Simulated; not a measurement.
## CH7AlOSSi, SMILES C[SiH](S)[AlH][OH]: a single point from an input written key by key, step by step

Computed with the program's Python interface.

Notebook, run cell by cell (the value of a cell's last expression is shown):

**Cell 1**
```python
import dft as az
import numpy as np

DECK = """
crystal:
  periodic: [false, false, false]
  atoms:
    - { symbol: C, position_ang: [-1.2446, 0.631, 0.8663] }
    - { symbol: Si, position_ang: [0.3375, 0.8962, -0.0197] }
    - { symbol: S, position_ang: [1.842, 1.3127, 1.4111] }
    - { symbol: Al, position_ang: [0.949, -1.0677, -1.1918] }
    - { symbol: O, position_ang: [-0.259, -1.7159, -2.5007] }
    - { symbol: H, position_ang: [-1.2182, -0.1538, 1.5673] }
    - { symbol: H, position_ang: [-1.52, 1.6067, 1.4096] }
    - { symbol: H, position_ang: [-2.0458, 0.4776, 0.1009] }
    - { symbol: H, position_ang: [0.246, 2.0365, -0.9234] }
    - { symbol: H, position_ang: [1.6565, 0.0892, 2.1084] }
    - { symbol: H, position_ang: [2.2022, -1.8765, -0.8162] }
    - { symbol: H, position_ang: [-0.8687, -2.2912, -1.9776] }
basis:
  gaussian: { orbitals: def2-SVP }
correlation:
  method: mp2
output:
  forces: true
"""
```

**Cell 2**
```python
session = az.Session.from_yaml(DECK)
data = session.plan(threads=1).execute().report
```

**Cell 3**
```python
print(f"E = {data['free_energy_ev']:.6f} eV = {data['free_energy_ev'] / 27.211386246:.7f} Ha")
print("converged:", data["converged"], " doubts:", data["published_state_doubts"] or "none")
symbols = ["C", "Si", "S", "Al", "O", "H", "H", "H", "H", "H", "H", "H"]
print("correlation energy", round(data["free_energy_ev"] - data["reference_energy_ev"], 5), "eV")
cluster = data["correlation"].get("coupled_cluster")
if cluster:
    print("cycles", cluster["cycles"], " T1 diagnostic", round(cluster["t1_diagnostic"], 4), " largest double", round(cluster["largest_double"], 4))
state = data["mean_field"]["state"]
print(f"mean field: {state['energy']['hartree']:.7f} Ha, <S^2> = {abs(state['spin_squared']):.4f}, stability: {state.get('stability', {}).get('kind')}")
```
Output:
```text
E = -28449.043666 eV = -1045.4830713 Ha
converged: True  doubts: none
correlation energy -17.16011 eV
mean field: -1044.8524489 Ha, <S^2> = 0.0000, stability: minimum
```

**Cell 4**
```python
forces = np.array(data["forces_ev_ang"])
print("largest force", round(float(np.linalg.norm(forces, axis=1).max()), 4), "eV/A, rms", round(float(np.sqrt((forces ** 2).mean())), 4))
charges = data["charge_distribution"]
dipole = np.array(charges["dipole_moment_e_ang"]) * 4.803205
print("dipole (D): {:.3f} {:.3f} {:.3f}, length {:.3f}".format(*dipole, np.linalg.norm(dipole)))
print("atom  Mulliken   Lowdin")
for symbol, m, l in zip(symbols, charges["mulliken_charges_e"], charges["lowdin_charges_e"]):
    print(f"{symbol:4s} {m:9.3f} {l:8.3f}")
```
Output:
```text
largest force 3.5799 eV/A, rms 1.126
dipole (D): -1.327 -0.899 1.537, length 2.221
atom  Mulliken   Lowdin
C       -0.334   -0.140
Si       0.191    0.041
S       -0.271    0.099
Al       0.789    0.301
O       -0.545   -0.133
H        0.051   -0.006
H        0.083    0.036
H        0.074    0.030
H       -0.080   -0.073
H        0.084    0.007
H       -0.223   -0.151
H        0.180   -0.010
```

Total energies depend on the basis set; only differences at equal settings carry meaning. The geometry is a force-field or estimated start, not a minimum of this method, and the basis set is short of its limit. The Löwdin charges here are taken after orthogonalising the functions within each atom; they differ from plain Löwdin charges, and their signs can be unphysical. It ran for 6.7 s on 1 thread of Arm Neoverse V2 (shared host), peak memory 0.34 GiB.
